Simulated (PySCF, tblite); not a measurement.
# C6H13NO: Lewis adducts, NMR shifts, part 3 of 3

tblite 0.8.0 and PySCF 2.14.0. Atoms count from 0. The steps go on from the part before.

## 14. NMR shifts (C₆H₁₄NO−): GIAO PBE0/pcSseg-1

What the job is given:

```
{"job": {"kind": "nmr", "xc": "PBE0", "basis": "pcSseg-1", "pop": false}, "charge": -1, "multiplicity": 1}
C      3.406388     0.231801    -0.007886
C      2.118099     0.321228     0.839208
O      1.781277     1.529282     1.201931
N      1.046298    -0.369367     0.011648
C     -0.261176    -0.249604     0.591452
C     -1.396621    -0.396028    -0.427002
C     -2.753276    -0.409820     0.267759
C     -1.320510     0.696952    -1.484537
H      3.648273    -0.805345    -0.315915
H      4.250315     0.627842     0.579884
H      3.279179     0.854642    -0.909413
H      1.295844    -1.352570    -0.098377
H     -0.283231     0.762624     1.040293
H     -0.441687    -0.970516     1.428415
H     -1.267624    -1.372282    -0.938009
H     -2.921327     0.538989     0.806251
H     -3.581902    -0.537986    -0.449946
H     -2.817999    -1.223650     1.009657
H     -0.303432     0.732179    -1.902047
H     -1.519455     1.683157    -1.031265
H     -2.050303     0.536957    -2.297708
H      2.301609    -0.391313     1.732034
```

Level: GIAO PBE0/pcSseg-1 NMR shielding, non-relativistic, gas phase.

The log of the run:

```text
coarse grid: 17344 points
cycle   1  E = -366.2550228472  dE =  7.096e-01  |g| = 1.037e+00  |ddm| = 3.912e+00
cycle   2  E = -361.9342048749  dE =  4.321e+00  |g| = 3.133e+00  |ddm| = 1.600e+01
cycle   3  E = -366.3900591348  dE = -4.456e+00  |g| = 6.448e-01  |ddm| = 1.594e+01
cycle   4  E = -366.4856337556  dE = -9.557e-02  |g| = 2.338e-01  |ddm| = 8.128e-01
cycle   5  E = -366.4990944134  dE = -1.346e-02  |g| = 8.775e-02  |ddm| = 4.523e-01
cycle   6  E = -366.5003765968  dE = -1.282e-03  |g| = 3.742e-02  |ddm| = 1.262e-01
cycle   7  E = -366.5006656142  dE = -2.890e-04  |g| = 7.510e-03  |ddm| = 4.536e-02
cycle   8  E = -366.5006778154  dE = -1.220e-05  |g| = 2.416e-03  |ddm| = 1.045e-02
cycle   9  E = -366.5006789929  dE = -1.177e-06  |g| = 6.003e-04  |ddm| = 2.432e-03
final grid: 164656 points
cycle  10  E = -366.5585678379  dE = -4.598e-05  |g| = 1.187e-02  |ddm| = 3.684e-02
cycle  11  E = -366.5585266467  dE =  4.119e-05  |g| = 1.863e-02  |ddm| = 3.089e-02
cycle  12  E = -366.5585978248  dE = -7.118e-05  |g| = 2.458e-03  |ddm| = 2.285e-02
cycle  13  E = -366.5585990864  dE = -1.262e-06  |g| = 1.969e-04  |ddm| = 3.379e-03
cycle  14  E = -366.5585990944  dE = -8.064e-09  |g| = 9.775e-05  |ddm| = 3.634e-04
cycle  15  E = -366.5585990964  dE = -1.976e-09  |g| = 3.242e-05  |ddm| = 1.354e-04
cycle  16  E = -366.5585990966  dE = -2.259e-10  |g| = 8.243e-06  |ddm| = 4.236e-05
converged SCF energy = -366.5585990966

GIAO shielding tensors (ppm)
atom      isotropic    diamagn.    paramagn.     s11        s22        s33       span
  0 C      148.206     250.336    -102.130    127.400    133.858    183.359     55.959
  1 C       93.511     228.886    -135.375     65.477     80.665    134.392     68.915
  2 O      169.456     401.900    -232.444     28.024    165.419    314.925    286.900
  3 N      152.532     320.807    -168.275    118.839    123.332    215.425     96.586
  4 C      131.242     245.338    -114.096     98.648    139.398    155.681     57.033
  5 C      149.214     245.625     -96.411    138.376    151.158    158.107     19.731
  6 C      160.526     246.706     -86.179    145.126    150.464    185.988     40.863
  7 C      161.586     247.264     -85.678    146.223    156.675    181.859     35.636
  8 H       30.769      31.462      -0.692     27.145     29.289     35.875      8.730
  9 H       30.479      29.415       1.065     27.589     28.185     35.664      8.076
 10 H       30.648      30.866      -0.218     28.077     30.512     33.355      5.279
 11 H       31.521      36.432      -4.912     23.435     34.513     36.615     13.180
 12 H       27.357      31.511      -4.154     22.772     27.198     32.101      9.329
 13 H       29.369      32.941      -3.571     23.613     29.865     34.630     11.017
 14 H       30.282      33.398      -3.116     26.665     29.118     35.062      8.397
 15 H       30.846      30.076       0.770     27.418     28.997     36.122      8.704
 16 H       30.569      29.172       1.397     26.398     28.182     37.125     10.727
 17 H       30.381      30.203       0.177     26.256     28.173     36.713     10.457
 18 H       28.582      31.012      -2.430     22.593     29.437     33.718     11.125
 19 H       31.164      31.092       0.072     28.053     29.102     36.337      8.284
 20 H       31.128      30.401       0.727     27.194     28.607     37.583     10.389
 21 H       25.181      27.932      -2.751     21.153     23.121     31.268     10.115
```

Wall time 26 s (1 thread of Arm Neoverse V2, shared host); peak memory 1.1 GiB.

No reference compound was run at this level, so shieldings alone are listed. Atoms listed in one row are averaged.

```
        atoms                             environment  σ (ppm)
           C1             carbon bonded to C, N, O, H     93.5
           C4              carbon bonded to C, N, 2 H    131.2
           C0                 carbon bonded to C, 3 H    148.2
           C5                 carbon bonded to 3 C, H    149.2
           C6                 carbon bonded to C, 3 H    160.5
           C7                 carbon bonded to C, 3 H    161.6
          H21  hydrogen on a carbon bonded to C, N, O    25.18
          H12     hydrogen on a carbon bonded to C, N    27.36
          H13     hydrogen on a carbon bonded to C, N    29.37
          H14      hydrogen on a carbon bonded to 3 C    30.28
H18, H19, H20        hydrogen on a carbon bonded to C    30.29
H15, H16, H17        hydrogen on a carbon bonded to C    30.60
  H8, H9, H10        hydrogen on a carbon bonded to C    30.63
          H11    hydrogen on a nitrogen bonded to 2 C    31.52
           O2                      oxygen bonded to C    169.5
           N3               nitrogen bonded to 2 C, H    152.5
```

## 15. Spectra of the species

What the job is given:

```
{"job": {"kind": "la", "atoms": [1], "partners": ["H-", "F-"], "geom": {"xc": "PBE0", "basis": "ma-def2-SVP", "d3": "d3bj", "grid": 1}, "level": {"xc": "wB97X", "basis": "ma-def2-SVP", "d3": "d3bj", "solvents": ["dichloromethane"]}, "spectra": true}, "charge": 0, "multiplicity": 1}
C      3.305797     0.293967    -0.166630
C      1.907311     0.563245     0.338917
O      1.568500     1.668109     0.723843
N      1.066544    -0.508069     0.343115
C     -0.303255    -0.434442     0.790267
C     -1.335159    -0.465828    -0.340637
C     -2.741400    -0.502132     0.245765
C     -1.156863     0.704520    -1.299516
H      3.464071    -0.736514    -0.514747
H      4.016873     0.510769     0.643512
H      3.523774     0.990346    -0.988376
H      1.409878    -1.388196    -0.016578
H     -0.398146     0.505233     1.356048
H     -0.497627    -1.264394     1.490912
H     -1.178016    -1.404162    -0.907005
H     -2.947446     0.411507     0.827620
H     -3.501661    -0.567298    -0.547429
H     -2.882192    -1.364610     0.916657
H     -0.141627     0.731403    -1.722385
H     -1.321347     1.663176    -0.782232
H     -1.869029     0.641343    -2.136707
```

The log of the run:

```text
nmr CC(=O)NCC(C)C +0: GIAO PBE0/pcSseg-1 NMR shielding, non-relativistic, gas phase
nmr CC(C)CN[C@@H](C)[O-] -1: GIAO PBE0/pcSseg-1 NMR shielding, non-relativistic, gas phase
```

Run time: 49 s. Hardware: 1 thread of Arm Neoverse V2, shared host; peak memory 1.1 GiB.

This step only lists the spectra that were run on the species above.

## 16. Single point (C₆H₁₃NO): B97-2/ma-def2-SVP

Geometry: PBE0-D3(BJ)/ma-def2-SVP.

Settings changed since step 15:

```diff
@@ -1,2 +1,2 @@
-{"job": {"kind": "la", "atoms": [1], "partners": ["H-", "F-"], "geom": {"xc": "PBE0", "basis": "ma-def2-SVP", "d3": "d3bj", "grid": 1}, "level": {"xc": "wB97X", "basis": "ma-def2-SVP", "d3": "d3bj", "solvents": ["dichloromethane"]}, "spectra": true}, "charge": 0, "multiplicity": 1}
+{"job": {"kind": "sp", "xc": "B97-2", "basis": "ma-def2-SVP", "grid": 2, "scf": {"damp": 0.5}}, "charge": 0, "multiplicity": 1}
 C      3.305797     0.293967    -0.166630
```

The log of the run:

```text
damping 0.50 in the first 6 cycles
final grid: 159288 points
cycle   1  E = -365.9242896189  dE =  7.939e-01  |g| = 8.672e-01  |ddm| = 5.564e+00
cycle   2  E = -366.0535500621  dE = -1.293e-01  |g| = 4.455e-01  |ddm| = 2.443e+00
cycle   3  E = -366.0769024635  dE = -2.335e-02  |g| = 2.642e-01  |ddm| = 1.413e+00
cycle   4  E = -366.0863198105  dE = -9.417e-03  |g| = 1.641e-01  |ddm| = 8.690e-01
cycle   5  E = -366.0896597170  dE = -3.340e-03  |g| = 9.698e-02  |ddm| = 5.289e-01
cycle   6  E = -366.0820627019  dE =  7.597e-03  |g| = 2.185e-01  |ddm| = 6.609e-01
cycle   7  E = -366.0498301123  dE =  3.223e-02  |g| = 4.567e-01  |ddm| = 1.282e+00
cycle   8  E = -366.0915849771  dE = -4.175e-02  |g| = 8.288e-03  |ddm| = 8.027e-01
cycle   9  E = -366.0915902969  dE = -5.320e-06  |g| = 6.458e-03  |ddm| = 1.876e-02
cycle  10  E = -366.0915992524  dE = -8.955e-06  |g| = 5.595e-04  |ddm| = 7.691e-03
cycle  11  E = -366.0915993206  dE = -6.819e-08  |g| = 1.840e-04  |ddm| = 1.123e-03
cycle  12  E = -366.0915993289  dE = -8.289e-09  |g| = 2.765e-05  |ddm| = 4.667e-04
converged SCF energy = -366.0915993289
```

It took 15 s on 1 thread of Arm Neoverse V2, shared host; peak memory 1 GiB.

## 17. Single point (C6H14NO−): B97-2/ma-def2-SVP

Geometry: PBE0-D3(BJ)/ma-def2-SVP.

What the job is given:

```
{"job": {"kind": "sp", "xc": "B97-2", "basis": "ma-def2-SVP", "grid": 2, "scf": {"damp": 0.5}}, "charge": -1, "multiplicity": 1}
C      3.406388     0.231801    -0.007886
C      2.118099     0.321228     0.839208
O      1.781277     1.529282     1.201931
N      1.046298    -0.369367     0.011648
C     -0.261176    -0.249604     0.591452
C     -1.396621    -0.396028    -0.427002
C     -2.753276    -0.409820     0.267759
C     -1.320510     0.696952    -1.484537
H      3.648273    -0.805345    -0.315915
H      4.250315     0.627842     0.579884
H      3.279179     0.854642    -0.909413
H      1.295844    -1.352570    -0.098377
H     -0.283231     0.762624     1.040293
H     -0.441687    -0.970516     1.428415
H     -1.267624    -1.372282    -0.938009
H     -2.921327     0.538989     0.806251
H     -3.581902    -0.537986    -0.449946
H     -2.817999    -1.223650     1.009657
H     -0.303432     0.732179    -1.902047
H     -1.519455     1.683157    -1.031265
H     -2.050303     0.536957    -2.297708
H      2.301609    -0.391313     1.732034
```

The log of the run:

```text
damping 0.50 in the first 6 cycles
final grid: 164656 points
cycle   1  E = -366.4076110842  dE =  6.107e-01  |g| = 1.011e+00  |ddm| = 5.478e+00
cycle   2  E = -366.6263696171  dE = -2.188e-01  |g| = 4.212e-01  |ddm| = 4.892e+00
cycle   3  E = -366.6506751197  dE = -2.431e-02  |g| = 2.052e-01  |ddm| = 2.642e+00
cycle   4  E = -366.6578680755  dE = -7.193e-03  |g| = 1.187e-01  |ddm| = 1.931e+00
cycle   5  E = -366.6597802005  dE = -1.912e-03  |g| = 6.104e-02  |ddm| = 8.772e-01
cycle   6  E = -366.6569522844  dE =  2.828e-03  |g| = 1.337e-01  |ddm| = 1.373e+00
cycle   7  E = -366.6459641506  dE =  1.099e-02  |g| = 2.702e-01  |ddm| = 2.169e+00
cycle   8  E = -366.6606175690  dE = -1.465e-02  |g| = 4.199e-03  |ddm| = 1.255e+00
cycle   9  E = -366.6606203587  dE = -2.790e-06  |g| = 2.713e-03  |ddm| = 4.114e-02
cycle  10  E = -366.6606220761  dE = -1.717e-06  |g| = 2.327e-04  |ddm| = 1.230e-02
cycle  11  E = -366.6606220906  dE = -1.447e-08  |g| = 1.026e-04  |ddm| = 3.270e-03
cycle  12  E = -366.6606220932  dE = -2.587e-09  |g| = 2.669e-05  |ddm| = 3.175e-04
converged SCF energy = -366.6606220932
```

Run time: 16 s. Hardware: 1 thread of Arm Neoverse V2, shared host; peak memory 1.1 GiB.

## 18. Single point (H−): B97-2/aug-cc-pVQZ

Geometry: atom.

What the job is given:

```
{"job": {"kind": "sp", "xc": "B97-2", "basis": "aug-cc-pVQZ", "grid": 2, "scf": {"damp": 0.5}}, "charge": -1, "multiplicity": 1}
H      0.000000     0.000000     0.000000
```

The log of the run:

```text
damping 0.50 in the first 6 cycles
final grid: 5376 points
cycle   1  E = -0.4706420095  dE = -4.279e-02  |g| = 2.450e-01  |ddm| = 6.688e-01
cycle   2  E = -0.5246171718  dE = -5.398e-02  |g| = 6.252e-02  |ddm| = 7.289e-01
cycle   3  E = -0.5314659682  dE = -6.849e-03  |g| = 3.335e-02  |ddm| = 3.392e-01
cycle   4  E = -0.5321143326  dE = -6.484e-04  |g| = 2.208e-02  |ddm| = 1.157e-01
cycle   5  E = -0.5323037610  dE = -1.894e-04  |g| = 1.285e-02  |ddm| = 5.906e-02
cycle   6  E = -0.5324011381  dE = -9.738e-05  |g| = 1.999e-03  |ddm| = 6.988e-02
cycle   7  E = -0.5324048502  dE = -3.712e-06  |g| = 4.380e-04  |ddm| = 1.529e-02
cycle   8  E = -0.5324050308  dE = -1.806e-07  |g| = 1.233e-04  |ddm| = 4.191e-03
cycle   9  E = -0.5324050393  dE = -8.495e-09  |g| = 6.174e-05  |ddm| = 7.020e-04
converged SCF energy = -0.5324050393
```

Wall time 0.06 s (1 thread of Arm Neoverse V2, shared host).

## 19. Single point (C₆H₁₄NO−): B97-2/ma-def2-SVP in acetone

Geometry: PBE0-D3(BJ)/ma-def2-SVP.

What the job is given:

```
{"job": {"kind": "sp", "xc": "B97-2", "basis": "ma-def2-SVP", "grid": 2, "solvent": "acetone", "scf": {"damp": 0.5}}, "charge": -1, "multiplicity": 1}
C      3.406388     0.231801    -0.007886
C      2.118099     0.321228     0.839208
O      1.781277     1.529282     1.201931
N      1.046298    -0.369367     0.011648
C     -0.261176    -0.249604     0.591452
C     -1.396621    -0.396028    -0.427002
C     -2.753276    -0.409820     0.267759
C     -1.320510     0.696952    -1.484537
H      3.648273    -0.805345    -0.315915
H      4.250315     0.627842     0.579884
H      3.279179     0.854642    -0.909413
H      1.295844    -1.352570    -0.098377
H     -0.283231     0.762624     1.040293
H     -0.441687    -0.970516     1.428415
H     -1.267624    -1.372282    -0.938009
H     -2.921327     0.538989     0.806251
H     -3.581902    -0.537986    -0.449946
H     -2.817999    -1.223650     1.009657
H     -0.303432     0.732179    -1.902047
H     -1.519455     1.683157    -1.031265
H     -2.050303     0.536957    -2.297708
H      2.301609    -0.391313     1.732034
```

The log of the run:

```text
damping 0.50 in the first 6 cycles
final grid: 164656 points
cycle   1  E = -366.5415778056  dE =  4.773e-01  |g| = 9.644e-01  |ddm| = 5.464e+00
cycle   2  E = -366.7381896915  dE = -1.966e-01  |g| = 3.288e-01  |ddm| = 2.218e+00
cycle   3  E = -366.7542861348  dE = -1.610e-02  |g| = 1.280e-01  |ddm| = 1.096e+00
cycle   4  E = -366.7575190417  dE = -3.233e-03  |g| = 6.381e-02  |ddm| = 4.004e-01
cycle   5  E = -366.7581459691  dE = -6.269e-04  |g| = 2.487e-02  |ddm| = 2.110e-01
cycle   6  E = -366.7579063367  dE =  2.396e-04  |g| = 4.601e-02  |ddm| = 1.513e-01
cycle   7  E = -366.7568982235  dE =  1.008e-03  |g| = 8.567e-02  |ddm| = 2.895e-01
cycle   8  E = -366.7583186217  dE = -1.420e-03  |g| = 5.163e-04  |ddm| = 1.770e-01
cycle   9  E = -366.7583186475  dE = -2.579e-08  |g| = 4.579e-04  |ddm| = 1.663e-03
cycle  10  E = -366.7583186940  dE = -4.652e-08  |g| = 3.890e-05  |ddm| = 9.379e-04
cycle  11  E = -366.7583186945  dE = -4.957e-10  |g| = 8.687e-06  |ddm| = 3.190e-04
converged SCF energy = -366.7583186945
```

It took 16 s on 1 thread of Arm Neoverse V2, shared host; peak memory 1.3 GiB.

## 20. Single point (C₆H₁₃NO): B97-2/ma-def2-SVP in acetone

Geometry: PBE0-D3(BJ)/ma-def2-SVP.

What the job is given:

```
{"job": {"kind": "sp", "xc": "B97-2", "basis": "ma-def2-SVP", "grid": 2, "solvent": "acetone", "scf": {"damp": 0.5}}, "charge": 0, "multiplicity": 1}
C      3.305797     0.293967    -0.166630
C      1.907311     0.563245     0.338917
O      1.568500     1.668109     0.723843
N      1.066544    -0.508069     0.343115
C     -0.303255    -0.434442     0.790267
C     -1.335159    -0.465828    -0.340637
C     -2.741400    -0.502132     0.245765
C     -1.156863     0.704520    -1.299516
H      3.464071    -0.736514    -0.514747
H      4.016873     0.510769     0.643512
H      3.523774     0.990346    -0.988376
H      1.409878    -1.388196    -0.016578
H     -0.398146     0.505233     1.356048
H     -0.497627    -1.264394     1.490912
H     -1.178016    -1.404162    -0.907005
H     -2.947446     0.411507     0.827620
H     -3.501661    -0.567298    -0.547429
H     -2.882192    -1.364610     0.916657
H     -0.141627     0.731403    -1.722385
H     -1.321347     1.663176    -0.782232
H     -1.869029     0.641343    -2.136707
```

The log of the run:

```text
damping 0.50 in the first 6 cycles
final grid: 159288 points
cycle   1  E = -365.9562923356  dE =  7.625e-01  |g| = 8.343e-01  |ddm| = 5.556e+00
cycle   2  E = -366.0815541796  dE = -1.253e-01  |g| = 3.511e-01  |ddm| = 1.634e+00
cycle   3  E = -366.0983664203  dE = -1.681e-02  |g| = 1.761e-01  |ddm| = 8.663e-01
cycle   4  E = -366.1031903573  dE = -4.824e-03  |g| = 9.410e-02  |ddm| = 3.997e-01
cycle   5  E = -366.1044439517  dE = -1.254e-03  |g| = 4.640e-02  |ddm| = 2.242e-01
cycle   6  E = -366.1031512662  dE =  1.293e-03  |g| = 9.432e-02  |ddm| = 2.082e-01
cycle   7  E = -366.0980239679  dE =  5.127e-03  |g| = 1.871e-01  |ddm| = 4.147e-01
cycle   8  E = -366.1049003122  dE = -6.876e-03  |g| = 1.648e-03  |ddm| = 2.650e-01
cycle   9  E = -366.1049005930  dE = -2.807e-07  |g| = 1.125e-03  |ddm| = 2.828e-03
cycle  10  E = -366.1049008663  dE = -2.733e-07  |g| = 8.810e-05  |ddm| = 1.360e-03
cycle  11  E = -366.1049008679  dE = -1.610e-09  |g| = 3.281e-05  |ddm| = 1.568e-04
converged SCF energy = -366.1049008679
```

Run time: 15 s. Hardware: 1 thread of Arm Neoverse V2, shared host; peak memory 1.2 GiB.

## 21. Single point (H−): B97-2/aug-cc-pVQZ in acetone

Geometry: atom.

What the job is given:

```
{"job": {"kind": "sp", "xc": "B97-2", "basis": "aug-cc-pVQZ", "grid": 2, "solvent": "acetone", "scf": {"damp": 0.5}}, "charge": -1, "multiplicity": 1}
H      0.000000     0.000000     0.000000
```

The log of the run:

```text
damping 0.50 in the first 6 cycles
final grid: 5376 points
cycle   1  E = -0.6308081150  dE = -2.029e-01  |g| = 2.114e-01  |ddm| = 6.715e-01
cycle   2  E = -0.6494990800  dE = -1.869e-02  |g| = 6.054e-02  |ddm| = 4.486e-01
cycle   3  E = -0.6510737819  dE = -1.575e-03  |g| = 1.961e-02  |ddm| = 1.102e-01
cycle   4  E = -0.6512348904  dE = -1.611e-04  |g| = 7.202e-03  |ddm| = 3.359e-02
cycle   5  E = -0.6512558114  dE = -2.092e-05  |g| = 3.042e-03  |ddm| = 1.294e-02
cycle   6  E = -0.6512604732  dE = -4.662e-06  |g| = 6.165e-04  |ddm| = 1.260e-02
cycle   7  E = -0.6512607414  dE = -2.682e-07  |g| = 2.518e-04  |ddm| = 3.378e-03
cycle   8  E = -0.6512607669  dE = -2.555e-08  |g| = 2.676e-05  |ddm| = 6.459e-04
cycle   9  E = -0.6512607675  dE = -5.684e-10  |g| = 3.038e-06  |ddm| = 1.361e-04
converged SCF energy = -0.6512607675
```

It took 0.07 s on 1 thread of Arm Neoverse V2, shared host.

## 22. Lewis adducts: B97-2/ma-def2-SVP

This step combines the energies above: geometries from PBE0-D3(BJ)/ma-def2-SVP, zero-point and thermal terms from GFN2-xTB.

What the job is given:

```
{"job": {"kind": "la", "atoms": [1], "partners": ["H-", "F-"], "geom": {"xc": "PBE0", "basis": "ma-def2-SVP", "d3": "d3bj", "grid": 1}, "level": {"xc": "B97-2", "basis": "ma-def2-SVP", "scf": {"damp": 0.5}, "solvents": ["acetone"]}}, "charge": 0, "multiplicity": 1}
C      3.305797     0.293967    -0.166630
C      1.907311     0.563245     0.338917
O      1.568500     1.668109     0.723843
N      1.066544    -0.508069     0.343115
C     -0.303255    -0.434442     0.790267
C     -1.335159    -0.465828    -0.340637
C     -2.741400    -0.502132     0.245765
C     -1.156863     0.704520    -1.299516
H      3.464071    -0.736514    -0.514747
H      4.016873     0.510769     0.643512
H      3.523774     0.990346    -0.988376
H      1.409878    -1.388196    -0.016578
H     -0.398146     0.505233     1.356048
H     -0.497627    -1.264394     1.490912
H     -1.178016    -1.404162    -0.907005
H     -2.947446     0.411507     0.827620
H     -3.501661    -0.567298    -0.547429
H     -2.882192    -1.364610     0.916657
H     -0.141627     0.731403    -1.722385
H     -1.321347     1.663176    -0.782232
H     -1.869029     0.641343    -2.136707
```

Output (the driver's rows laid out field by field):

```text
Lewis adducts, B97-2/ma-def2-SVP // PBE0-D3(BJ)/ma-def2-SVP

row 1
  formula                 C6H14NO
  charge                  -1
  multiplicity            1
  smiles                  CC(C)CN[C@@H](C)[O-]
  kept                    yes
  pieces                  1
  point_group             C1
  partner                 H-
  start_atom              1
  bound_to                1 C 1.157
  nearest                 1 C 1.157
  parent_bonds_kept       yes
  electronic              96.14
  enthalpy                84.22
  free_energy             51.93
  solution                acetone -6.26
  partner_charge          -0.035
```

It took 63 s on 1 thread of Arm Neoverse V2, shared host.

Energy given off on binding (kJ/mol, gas phase, 298 K for the thermal columns):

```
partner  nearest atom  electronic  enthalpy  free energy
     H-    C1, 1.16 Å        96.1      84.2         51.9
```

Enthalpies in a continuum (kJ/mol, same sign): acetone: H- -6.3.

## 23. Results

The summary covers parts 1 to 3.

| quantity | value |
| --- | --- |
| strongest single infrared mode (GFN2-xTB) | 1754 cm⁻¹, 498 km/mol |
| zero-point energy (GFN2-xTB) | 115.1 kcal/mol |
| point group | C1 |
| rotational constants (main isotopes) | 4.31, 1.02, 0.98 GHz |
| potential on the surface of density 0.002 e/bohr³, 1st and 99th percentile | -2.16 V and 2.01 V |
| binding enthalpy (−ΔH), H- (wB97X-D3(BJ)/ma-def2-SVP) | 86.8 kJ/mol |
| shieldings of C, H (PBE0/pcSseg-1, a mean where the table joins atoms) | C1 15.2, C4 137.9, C5 150.8, C0 160.7, C6 163.4, H11 26.9, H12 28.3, H8 29.5 ppm and more |
| binding enthalpy (−ΔH), H- (B97-2/ma-def2-SVP) | 84.2 kJ/mol |

What this shows: All 57 modes are real, so the xTB geometry is a minimum. The strongest single mode, at 1754 cm⁻¹, moves mainly C1 and O2. GFN2-xTB is a fitted tight-binding method: band positions and strengths are rough. Its intensities can rank the bands wrongly. The optimisation took 10 steps and gained 0.076 eV; among the close pairs (by a distance rule), C6–H15 changed most, from 1.087 to 1.103 Å (PBE0/ma-def2-SVP). The binding enthalpy (−ΔH) at H- is 86.8 kJ/mol at wB97X-D3(BJ)/ma-def2-SVP; zero-point and thermal terms move it by -11.9 kJ/mol from the electronic value. At PBE0/pcSseg-1: The largest span, 753 ppm, is at O2, where the paramagnetic term is -481 ppm.

The anion's highest level is positive in at least one run, so there the basis alone may hold the extra electron.
